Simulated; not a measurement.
# BaP4: from a guess to a relaxed structure

Aim: relax a trial structure of BaP4 and see where it ends.

Computed with an electronic-structure code (DFT PBE, scalar-relativistic, plane waves, PAW, unless a step's input says otherwise).

**1. The starting structure**

It takes space group P6/mmm (No. 191, hexagonal). Conventional cell: a = 4.707 Å, b = 4.707 Å, c = 6.016 Å, α = 90.00°, β = 90.00°, γ = 120.00°. Ba (site symmetry 6/mmm) is surrounded by 8 P at 2.35 to 3.01 Å. P (site symmetry mmm) has 4 P at 2.35 Å and 2 Ba at 2.35 Å as nearest neighbours. P (site symmetry 6/mmm) is surrounded by 2 Ba at 3.01 Å.

Coordinates:

```
Ba P
1.0
     4.70732    0.00000    0.00000
    -2.35366    4.07666    0.00000
     0.00000    0.00000    6.01590
Ba P
1 4
Direct
  0.00000 0.00000 0.00000
  0.50000 0.00000 0.00000
  0.00000 0.50000 0.00000
  0.50000 0.50000 0.00000
  0.00000 0.00000 0.50000
```

Recipe of the guess: random cell by space group and Wyckoff sites (P6/mmm, No. 191). Its size is a rough estimate.

**2. The guess as it stands, on a coarse mesh**

Input file input.yaml:

```yaml
crystal:
  lattice:
    - [4.70732299, 0.0, 0.0]
    - [-2.35366149, 4.07666129, 0.0]
    - [0.0, 0.0, 6.0158968]
  atoms:
    - { symbol: Ba, position: [0.0, 0.0, 0.0] }
    - { symbol: P, position: [0.5, 0.0, 0.0] }
    - { symbol: P, position: [0.0, 0.5, 0.0] }
    - { symbol: P, position: [0.5, 0.5, 0.0] }
    - { symbol: P, position: [0.0, 0.0, 0.5] }
basis:
  ecutwfc: 420
kpoints:
  mp_grid: { grid: [6, 6, 4] }
hamiltonian:
  xc: pbe
scf:
  occupations: { method: gaussian, width: 0.1 }
  lower_state_search: "off"
output:
  forces: true
  stress: true
  eigenvalues: true
```

On the command line:

```console
$ dft run input.yaml --threads 1 --pin off --max-ram 2048MiB --backend cpu --events-out ev --progress --plain --runs-dir out
```

Output (excerpt; [...] marks lines left out):

```text
Warning: RAYON_NUM_THREADS=1 ignored (pool sized by the plan → 1); use --threads N
[...]
Pseudopotentials: kind: paw
Pseudopotential: Ba, paw, valence charge 10, recommended cutoff 420 eV (normal), Ba.paw
Pseudopotential: P, paw, valence charge 5, recommended cutoff 420 eV (normal), P.paw
Functional definition: PBE
[...]
Crystal: 5 atoms, lattice volume = 115.446 Å³
Basis set: ecut = 420 eV, 2247 PW (Γ), exchange–correlation on 64×64×90 points (8 copies of the dense FFT grid, shifted against one another)
Bands: 20, of which v1, the nominal top of the filled ones, is band 15 counted from 1 (14 counted from 0)
Symmetry: 24 space group operations
Space group: P6/mmm (ITA 191), of the structure as read, at distance tolerance 4.9e-5 Å
[...]
Fermi energy:    6.813036 eV
[...]
--- Forces (eV/Å), atoms counted from 1 ---
  atom   1  Ba     0.00000000     0.00000000     0.00000000
  atom   2  P     -0.00000000    -0.00000000     0.00000000
  atom   3  P     -0.00000000     0.00000000     0.00000000
  atom   4  P     -0.00000000    -0.00000000     0.00000000
  atom   5  P      0.00000000     0.00000000     0.00000000
[...]
--- Stress (GPa, compression-positive) ---
       52.991732       0.000000       0.000000
        0.000000      52.991732       0.000000
        0.000000       0.000000      -3.329307
  P = ⅓ Tr σ = 34.2181 GPa (342.181 kbar)
--- Band table (eV; the first three rows and the last of 21) ---
  k-point 0: bands = ["-20.5791", "-8.2890", "-8.2890", "-6.9955", "-5.4901", "-2.2766", "-2.2766", "-1.9800", "-1.6378", "3.3409", "7.1288", "7.1288", "7.2092", "7.2392", "7.2392", "8.4200", "8.4200", "8.4961", "8.4961", "9.4084"]
[...]
```

It took 6.7 s on 1 thread of Arm Neoverse N1, shared host; peak memory 0.36 GiB.

Read-out: pressure 34.2 GPa, largest force 0.00 eV/Å, gap on this mesh none (metal). A cheap, loose relaxation comes first.

**3. Coarse relaxation**

Edit input.yaml of step 2 so:

```diff
@@ -24 +24,6 @@
   eigenvalues: true
+relax:
+  adjacent_minimum: "off"
+  f_tol: 0.04
+  max_steps: 70
+  cell: { stress_tol: 0.4 }
```

On the command line:

```console
$ dft run input.yaml --threads 1 --pin off --max-ram 2048MiB --backend cpu --events-out ev --progress --plain --runs-dir out
```

Output:

```text
Warning: RAYON_NUM_THREADS=1 ignored (pool sized by the plan → 1); use --threads N
Engine: dft, aarch64-unknown-linux-gnu
[... 4 set-up lines as earlier in the session ...]
  parameter kappa = 0.804
  parameter beta = 0.06672455060314922
  exchange = pbe_x(kappa = kappa, mu = beta*pi^2/3)
  correlation = pbe_c(beta = beta)
Crystal: 5 atoms, lattice volume = 115.446 Å³
Basis set: ecut = 420 eV, 2247 PW (Γ), exchange–correlation on 64×64×90 points (8 copies of the dense FFT grid, shifted against one another)
Bands: 20, of which v1, the nominal top of the filled ones, is band 15 counted from 1 (14 counted from 0)
[... 2 set-up lines as earlier in the session ...]
k-points: 21 of 144
Non-local potential: Ba, projectors of the file, l = 0: 3, l = 1: 2, l = 2: 2, l = 3: 2
Non-local potential: P, projectors of the file, l = 0: 2, l = 1: 2, l = 2: 2
PAW form: soft (Blöchl's): semilocal exchange-correlation on the pseudo side does not see the compensation charge
PAW one-centre angular grid: Ba, 194 points (default); XC on 64 Gauss nodes
PAW one-centre angular grid: P, 110 points (default); XC on 64 Gauss nodes
Initial density: superposition of atomic densities (neutral atoms: chi_scale 0, normalization atom), corrected by the library's trained network
Initial wavefunctions: pseudopotential atomic-orbital guess
Functional: x = pbe(κ = 0.804, μ = 0.2195149727645171), c = pbe(β = 0.06672455060314922)
SCF iter   1: F=—  HF=-8959.203254 eV  |F-HF|=—  |Δ(HF+E_count)|=         —  Δρ=1.18e-2  dr2=3.95e-1  ethr=1.77e-3  ⟨swp⟩=8.9  Hψ=3000  notcnv=0
preconditioner: auto → LDOS  [metal: Δε(μ)=0.045 eV  Ē_g=8.719 eV  σ=0.100 eV  W_gap=0.24  n_scr=22 (ndim 8)  ℏωp=18.3 eV  f_vac=0.052  D(μ)=4.20/eV (n_scr^D=22)  β→1.0]
SCF iter   2: F=—  HF=-8959.145657 eV  |F-HF|=—  |Δ(HF+E_count)|=   5.76e-2  Δρ=6.09e-3  dr2=1.34e-1  ethr=1.32e-3  ⟨swp⟩=3.4  Hψ=971  notcnv=0  defer=5
SCF iter   3: F=—  HF=-8959.133990 eV  |F-HF|=—  |Δ(HF+E_count)|=   1.17e-2  Δρ=1.50e-3  dr2=5.27e-3  ethr=4.46e-4  ⟨swp⟩=2.0  Hψ=488  notcnv=0  defer=5
SCF iter   4: F=—  HF=-8959.132801 eV  |F-HF|=—  |Δ(HF+E_count)|=   1.19e-3  Δρ=4.76e-4  dr2=6.07e-4  ethr=1.76e-5  ⟨swp⟩=2.4  Hψ=752  notcnv=0  defer=5
SCF iter   5: F=—  HF=-8959.132649 eV  |F-HF|=—  |Δ(HF+E_count)|=   1.53e-4  Δρ=7.52e-5  dr2=1.13e-5  ethr=2.02e-6  ⟨swp⟩=2.2  Hψ=653  notcnv=0  defer=5
SCF iter   6: F=—  HF=-8959.132654 eV  |F-HF|=—  |Δ(HF+E_count)|=   5.85e-6  Δρ=1.76e-5  dr2=4.57e-7  ethr=3.78e-8  ⟨swp⟩=2.2  Hψ=725  notcnv=0  defer=5
SCF iter   7: F=-8959.132654 eV  HF=-8959.132654 eV  |F-HF|=5.15e-8  |Δ(HF+E_count)|=   5.69e-8  Δρ=5.49e-6  dr2=7.57e-8  ethr=3.33e-10  ⟨swp⟩=10.1  Hψ=2644  notcnv=0
SCF 1 converged in 7 iterations: F = -8959.132654 eV  dr2 = 7.57e-8
relax step   1: F+E_penalty+E_count = -8959.13265438 eV  Δ(F+E_penalty+E_count) = +0.000e0 eV  max|allowed force component| = 1.591e-30 eV/Å  Δτ_max = 0.0000 Å  P = +34.218 GPa  Ω = 115.446 Å³  (7 SCF iters, dr2 threshold 1.00e-7 eV, accepted)
Crystal: 5 atoms, lattice volume = 126.255 Å³
Basis set: ecut = 420 eV, 2461 PW (Γ), exchange–correlation on 64×64×90 points (8 copies of the dense FFT grid, shifted against one another)
Initial density: handed on by an earlier stage of this run
Initial wavefunctions: those handed on with the density
SCF iter   1: F=—  HF=-8962.358760 eV  |F-HF|=—  |Δ(HF+E_count)|=         —  Δρ=1.69e-2  dr2=1.70e0  ethr=3.10e-3  ⟨swp⟩=10.3  Hψ=3078  notcnv=0
preconditioner: auto → LDOS  [metal: Δε(μ)=0.035 eV  Ē_g=8.297 eV  σ=0.100 eV  W_gap=0.19  n_scr=22 (ndim 8)  ℏωp=17.5 eV  f_vac=0.070  D(μ)=4.26/eV (n_scr^D=22)  β→1.0]
SCF iter   2: F=—  HF=-8962.216831 eV  |F-HF|=—  |Δ(HF+E_count)|=   1.42e-1  Δρ=5.77e-3  dr2=1.72e-1  ethr=3.10e-3  ⟨swp⟩=2.3  Hψ=667  notcnv=0  defer=3
SCF iter   3: F=—  HF=-8962.207500 eV  |F-HF|=—  |Δ(HF+E_count)|=   9.33e-3  Δρ=1.31e-3  dr2=7.06e-3  ethr=5.73e-4  ⟨swp⟩=1.2  Hψ=433  notcnv=0  defer=9
SCF iter   4: F=—  HF=-8962.207032 eV  |F-HF|=—  |Δ(HF+E_count)|=   4.68e-4  Δρ=2.87e-4  dr2=3.17e-4  ethr=2.35e-5  ⟨swp⟩=2.2  Hψ=657  notcnv=0  defer=9
SCF iter   5: F=—  HF=-8962.207011 eV  |F-HF|=—  |Δ(HF+E_count)|=   2.08e-5  Δρ=1.05e-4  dr2=3.51e-5  ethr=1.06e-6  ⟨swp⟩=2.0  Hψ=541  notcnv=0  defer=9
SCF iter   6: F=—  HF=-8962.207005 eV  |F-HF|=—  |Δ(HF+E_count)|=   6.11e-6  Δρ=2.07e-5  dr2=1.16e-6  ethr=1.17e-7  ⟨swp⟩=2.5  Hψ=705  notcnv=0  defer=9
SCF iter   7: F=-8962.207004 eV  HF=-8962.207004 eV  |F-HF|=1.49e-7  |Δ(HF+E_count)|=   2.23e-7  Δρ=6.35e-6  dr2=1.75e-7  ethr=1.67e-9  ⟨swp⟩=9.2  Hψ=2545  notcnv=0
SCF 2 converged in 7 iterations: F = -8962.207004 eV  dr2 = 1.75e-7
relax step   2: F+E_penalty+E_count = -8962.20700424 eV  Δ(F+E_penalty+E_count) = -3.074e0 eV  max|allowed force component| = 6.549e-31 eV/Å  Δτ_max = 0.0000 Å  P = +21.702 GPa  Ω = 126.255 Å³  energy of the carried Pulay correction = -1.100e-3 eV  (7 SCF iters, dr2 threshold 5.00e-7 eV, accepted)
Crystal: 5 atoms, lattice volume = 137.659 Å³
Basis set: ecut = 420 eV, 2677 PW (Γ), exchange–correlation on 64×64×90 points (8 copies of the dense FFT grid, shifted against one another)
iter 1 solved again at ethr=3.09e-3 eV; its pass at ethr=3.10e-3 eV (dr2=9.27e-1 eV) is discarded
SCF iter   1: F=—  HF=-8964.277719 eV  |F-HF|=—  |Δ(HF+E_count)|=         —  Δρ=1.21e-2  dr2=9.27e-1  ethr=3.09e-3  ⟨swp⟩=1.0  Hψ=3495  notcnv=0
preconditioner: auto → LDOS  [metal: Δε(μ)=0.003 eV  Ē_g=7.903 eV  σ=0.100 eV  W_gap=0.02  n_scr=22 (ndim 8)  ℏωp=16.7 eV  f_vac=0.092  D(μ)=7.47/eV (n_scr^D=70)  β→1.0]
SCF iter   2: F=—  HF=-8964.208044 eV  |F-HF|=—  |Δ(HF+E_count)|=   6.97e-2  Δρ=2.56e-3  dr2=3.20e-2  ethr=3.09e-3  ⟨swp⟩=1.8  Hψ=533  notcnv=0
SCF iter   3: F=—  HF=-8964.204637 eV  |F-HF|=—  |Δ(HF+E_count)|=   3.41e-3  Δρ=7.14e-4  dr2=2.62e-3  ethr=1.07e-4  ⟨swp⟩=1.8  Hψ=831  notcnv=0
SCF iter   4: F=—  HF=-8964.204421 eV  |F-HF|=—  |Δ(HF+E_count)|=   2.16e-4  Δρ=1.24e-4  dr2=8.21e-5  ethr=8.75e-6  ⟨swp⟩=2.1  Hψ=684  notcnv=0
SCF iter   5: F=—  HF=-8964.204411 eV  |F-HF|=—  |Δ(HF+E_count)|=   9.83e-6  Δρ=4.06e-5  dr2=5.76e-6  ethr=2.74e-7  ⟨swp⟩=2.4  Hψ=733  notcnv=0
SCF iter   6: F=—  HF=-8964.204412 eV  |F-HF|=—  |Δ(HF+E_count)|=   5.90e-7  Δρ=2.42e-5  dr2=2.72e-6  ethr=1.67e-9  ⟨swp⟩=9.3  Hψ=2724  notcnv=0
SCF iter   7: F=-8964.204412 eV  HF=-8964.204412 eV  |F-HF|=1.13e-7  |Δ(HF+E_count)|=   6.66e-8  Δρ=6.06e-6  dr2=1.59e-7  ethr=1.67e-9  ⟨swp⟩=4.9  Hψ=1963  notcnv=0
the search or the solves at the SCF's close seem to have found levels that the self-consistency loop had missed (the run counts 1). By its estimate they hold under 1e-12 electrons; where the run keeps them, the occupations were computed again with them
SCF 3 converged in 7 iterations: F = -8964.204412 eV  dr2 = 1.59e-7
relax step   3: F+E_penalty+E_count = -8964.20441172 eV  Δ(F+E_penalty+E_count) = -1.997e0 eV  max|allowed force component| = 5.233e-30 eV/Å  Δτ_max = 0.0000 Å  P = +12.869 GPa  Ω = 137.659 Å³  energy of the carried Pulay correction = -2.158e-3 eV  (7 SCF iters, dr2 threshold 5.00e-7 eV, accepted)
[... 12 lines left out ...]
relax step   4: F+E_penalty+E_count = -8965.37964061 eV  Δ(F+E_penalty+E_count) = -1.175e0 eV  max|allowed force component| = 1.351e-29 eV/Å  Δτ_max = 0.0000 Å  P = +6.854 GPa  Ω = 149.312 Å³  energy of the carried Pulay correction = -3.142e-3 eV  (7 SCF iters, dr2 threshold 5.00e-7 eV, accepted)
[... 11 lines left out ...]
relax step   5: F+E_penalty+E_count = -8965.95205368 eV  Δ(F+E_penalty+E_count) = -5.724e-1 eV  max|allowed force component| = 4.865e-31 eV/Å  Δτ_max = 0.0000 Å  P = +2.215 GPa  Ω = 163.185 Å³  energy of the carried Pulay correction = -4.214e-3 eV  (6 SCF iters, dr2 threshold 5.00e-7 eV, accepted)
[... 11 lines left out ...]
relax step   6: F+E_penalty+E_count = -8966.04085270 eV  Δ(F+E_penalty+E_count) = -8.880e-2 eV  max|allowed force component| = 7.731e-30 eV/Å  Δτ_max = 0.0000 Å  P = -0.438 GPa  Ω = 173.185 Å³  energy of the carried Pulay correction = -4.919e-3 eV  (6 SCF iters, dr2 threshold 5.00e-7 eV, accepted)
[... 10 lines left out ...]
relax step   7: F+E_penalty+E_count = -8966.04420443 eV  Δ(F+E_penalty+E_count) = -3.352e-3 eV  max|allowed force component| = 1.341e-30 eV/Å  Δτ_max = 0.0000 Å  P = +0.007 GPa  Ω = 170.929 Å³  energy of the carried Pulay correction = -4.760e-3 eV  (5 SCF iters, dr2 threshold 5.00e-7 eV, accepted)
[... 11 lines left out ...]
relax step   8: F+E_penalty+E_count = -8966.19632416 eV  Δ(F+E_penalty+E_count) = -1.521e-1 eV  max|allowed force component| = 2.156e-30 eV/Å  Δτ_max = 0.0000 Å  P = +0.918 GPa  Ω = 170.929 Å³  stress off target by 1.25e0 GPa  SCF on the basis re-selected at this cell (its energy is not comparable with the rows above)  (6 SCF iters)
[... 11 lines left out ...]
relax step   9: F+E_penalty+E_count = -8966.21217468 eV  Δ(F+E_penalty+E_count) = -1.585e-2 eV  max|allowed force component| = 3.001e-30 eV/Å  Δτ_max = 0.0000 Å  P = +0.151 GPa  Ω = 175.262 Å³  energy of the carried Pulay correction = -2.425e-4 eV  (5 SCF iters, dr2 threshold 5.00e-7 eV, accepted)
iter 1 solved again at ethr=2.83e-7 eV; its pass at ethr=3.10e-3 eV (dr2=8.49e-5 eV) is discarded
SCF iter   1: F=—  HF=-8966.212434 eV  |F-HF|=—  |Δ(HF+E_count)|=         —  Δρ=1.39e-5  dr2=2.45e-7  ethr=2.83e-7  ⟨swp⟩=4.1  Hψ=4236  notcnv=0
preconditioner: auto → LDOS  [metal: Δε(μ)=0.040 eV  Ē_g=6.981 eV  σ=0.100 eV  W_gap=0.22  n_scr=20 (ndim 8)  ℏωp=14.8 eV  f_vac=0.114  D(μ)=5.55/eV (n_scr^D=28)  β→1.0]
SCF iter   2: F=—  HF=-8966.212434 eV  |F-HF|=—  |Δ(HF+E_count)|=   2.62e-7  Δρ=3.86e-6  dr2=5.39e-8  ethr=8.17e-10  ⟨swp⟩=3.0  Hψ=806  notcnv=0
SCF iter   3: F=—  HF=-8966.212434 eV  |F-HF|=—  |Δ(HF+E_count)|=   8.59e-9  Δρ=1.33e-6  dr2=5.70e-9  ethr=1.80e-10  ⟨swp⟩=2.8  Hψ=694  notcnv=0
SCF iter   4: F=-8966.212434 eV  HF=-8966.212434 eV  |F-HF|=5.64e-11  |Δ(HF+E_count)|=   1.95e-9  Δρ=2.50e-7  dr2=1.80e-10  ethr=1.07e-11  ⟨swp⟩=8.1  Hψ=2108  notcnv=0
SCF 10 converged in 4 iterations: F = -8966.212434 eV  dr2 = 1.80e-10
relax step  10: F+E_penalty+E_count = -8966.21243375 eV  Δ(F+E_penalty+E_count) = -2.591e-4 eV  max|allowed force component| = 3.182e-30 eV/Å  Δτ_max = 0.0000 Å  P = +0.152 GPa  Ω = 175.262 Å³  stress off target by 2.07e-1 GPa  SCF on the basis re-selected at this cell (its energy is not comparable with the rows above)  (4 SCF iters)
basis re-selected at this cell: Δ(F+E_penalty+E_count) = -2.591e-4 eV, ΔP = +0.001 GPa vs the last step (what re-selecting the basis moved, of the pressure what is left beyond the Pulay correction that the steps carried, after the strain that the cell walked since its last selection, with what the two solves' SCF thresholds leave and, on support functions, any second-order correction that the steps lacked; it is no measure of the basis error at this ecutwfc). This SCF's stress stands 2.07e-1 GPa from its target on what of the cell is left free (relax.cell.stress_tol is 4.00e-1 GPa) and its largest allowed force component is 3.18e-30 eV/Å (relax.f_tol is 4.00e-2 eV/Å): within both
SCF converged after 4 iterations
Free energy (F): -8966.212434 eV
Harris-Foulkes:  -8966.212434 eV  (|F-HF|=5.64e-11)
Internal energy: -8966.184709 eV  (E = F + TS)
E sigma→0 (E₀):  -8966.198571 eV
Entropy (-TS):   -0.027725 eV (-5.545 meV/atom)
Fermi energy:    2.723915 eV
--- Per-component energies (eV) ---
  E_band       = -127.374150
  E_kinetic    = 436.102140
  E_local      = -1049.605174  (includes V_loc(G=0)·N_el)
  E_nonlocal   = 193.510367
  E_hartree    = 362.509300
  E_xc         = -404.501273
  E_vxc        = -366.193765  (∫ρ·V_xc dr)
  E_paw        = -7503.378065  (= ΣΔE_a)
  E_vpaw       = -66.206460  (= ΣTr[D̂ρ^β])
  E_aug_tail   = 0.000012  (compensation charges beyond the density's cutoff)
  E_ewald      = -1000.822016
  E_smearing   = -0.027725  (= −TS)
  E_closure    = -0.000000  (closes the sum)
  Σ components = -8966.212434   (vs F -8966.212434, Δ=0.00e0)
--- Forces (eV/Å), atoms counted from 1 ---
  atom   1  Ba     0.00000000     0.00000000     0.00000000
  atom   2  P      0.00000000    -0.00000000    -0.00000000
  atom   3  P      0.00000000     0.00000000     0.00000000
  atom   4  P      0.00000000     0.00000000     0.00000000
  atom   5  P     -0.00000000    -0.00000000     0.00000000
  max |Σ_I F_I| component: 2.50e-30 eV/Å
--- Stress (GPa, compression-positive) ---
        0.206693       0.000000      -0.000000
       -0.000000       0.206693      -0.000000
       -0.000000      -0.000000       0.042561
  P = ⅓ Tr σ = 0.1520 GPa (1.520 kbar)
--- Band table (eV; the first three rows and the last of 21) ---
  k-point 0: bands = ["-22.9350", "-8.8967", "-8.8967", "-8.5070", "-8.1617", "-5.8598", "-5.4555", "-5.4555", "-1.5488", "0.9235", "1.7544", "1.7544", "2.8437", "2.8437", "3.2272", "3.2272", "3.5335", "4.6778", "6.0397", "6.0397"]
  k-point 1: bands = ["-22.9342", "-8.8948", "-8.8948", "-8.7103", "-8.1549", "-5.4532", "-5.4532", "-5.4003", "-1.5452", "0.8552", "1.7789", "1.7789", "2.4489", "2.5860", "2.5860", "3.1697", "3.1697", "4.6791", "6.7471", "6.7471"]
  k-point 2: bands = ["-22.9333", "-8.8928", "-8.8928", "-8.8747", "-8.1505", "-5.4508", "-5.4508", "-4.9326", "-1.5417", "0.8297", "1.5131", "1.8166", "1.8166", "2.3605", "2.3605", "3.1143", "3.1143", "4.6803", "7.1550", "7.1550"]
  k-point 20: bands = ["-22.9271", "-9.5345", "-9.5345", "-8.8569", "-5.8859", "-5.8859", "-5.4537", "-4.9174", "0.7120", "0.7120", "0.8922", "0.8922", "1.0253", "1.5662", "3.1324", "3.2386", "3.2386", "3.3080", "3.3080", "4.5715"]
--- Relaxed structure (8 steps of the walk, 8 accepted, 2 SCFs on fresh bases) ---
  F+E_penalty+E_count = -8966.21243375 eV   max|allowed force component| = 3.182e-30 eV/Å   (the final SCF, on the basis selected at the relaxed cell)
  cell:  # Å, volume = 175.2623 Å³
    - [5.834416780225267, -3.5779379369355077e-9, 0.0]
    - [-2.9172083870140484, 5.05275314973026, 0.0]
    - [0.0, 0.0, 5.945151168818032]
  atoms:
    - { symbol: Ba, position: [2.99319789797334e-35, -1.0382195088644452e-34, 0.0] }
    - { symbol: P, position: [0.49999999999999994, 0.0, 0.0] }
    - { symbol: P, position: [0.0, 0.49999999999999994, 0.0] }
    - { symbol: P, position: [0.5, 0.49999999999999994, 0.0] }
    - { symbol: P, position: [1.9105846148921266e-34, 1.6387969939203103e-34, 0.5] }
```

It took 79 s on 1 thread of Arm Neoverse N1, shared host; peak memory 0.41 GiB.

Relaxation path:

| step | energy from step 1 (eV/cell) | largest force component (eV/Å) | pressure (GPa) | volume (Å³) |
| --- | --- | --- | --- | --- |
| 1 | 0.0000 | 0.0000 | 34.22 | 115.45 |
| 2 | -3.0744 | 0.0000 | 21.70 | 126.25 |
| 3 | -5.0718 | 0.0000 | 12.87 | 137.66 |
| 4 | -6.2470 | 0.0000 | 6.85 | 149.31 |
| 5 | -6.8194 | 0.0000 | 2.22 | 163.18 |
| 6 | -6.9082 | 0.0000 | -0.44 | 173.18 |
| 7 | -6.9116 | 0.0000 | 0.01 | 170.93 |
| 8 | -7.0637 | 0.0000 | 0.92 | 170.93 |
| 9 | -7.0795 | 0.0000 | 0.15 | 175.26 |
| 10 | -7.0798 | 0.0000 | 0.15 | 175.26 |

Step 1 is the start. Steps 8, 10 each repeat the geometry before them on a plane-wave basis chosen anew, so the energy can jump there without any move.

|  | before | after | change |
| --- | --- | --- | --- |
| a (Å) | 4.707 | 5.834 | +23.9 % |
| b (Å) | 4.707 | 5.834 | +23.9 % |
| c (Å) | 6.016 | 5.945 | -1.2 % |
| volume (Å³/atom) | 23.09 | 35.05 | +51.8 % |
| shortest distance (Å) | 2.354 | 2.917 | +23.9 % |
| space group (0.01 Å) | P6/mmm | P6/mmm | same |

Forces and stress were held to the start's 24 operations: a distortion of lower symmetry was not tested.

(Continued in part 2 of 3.)
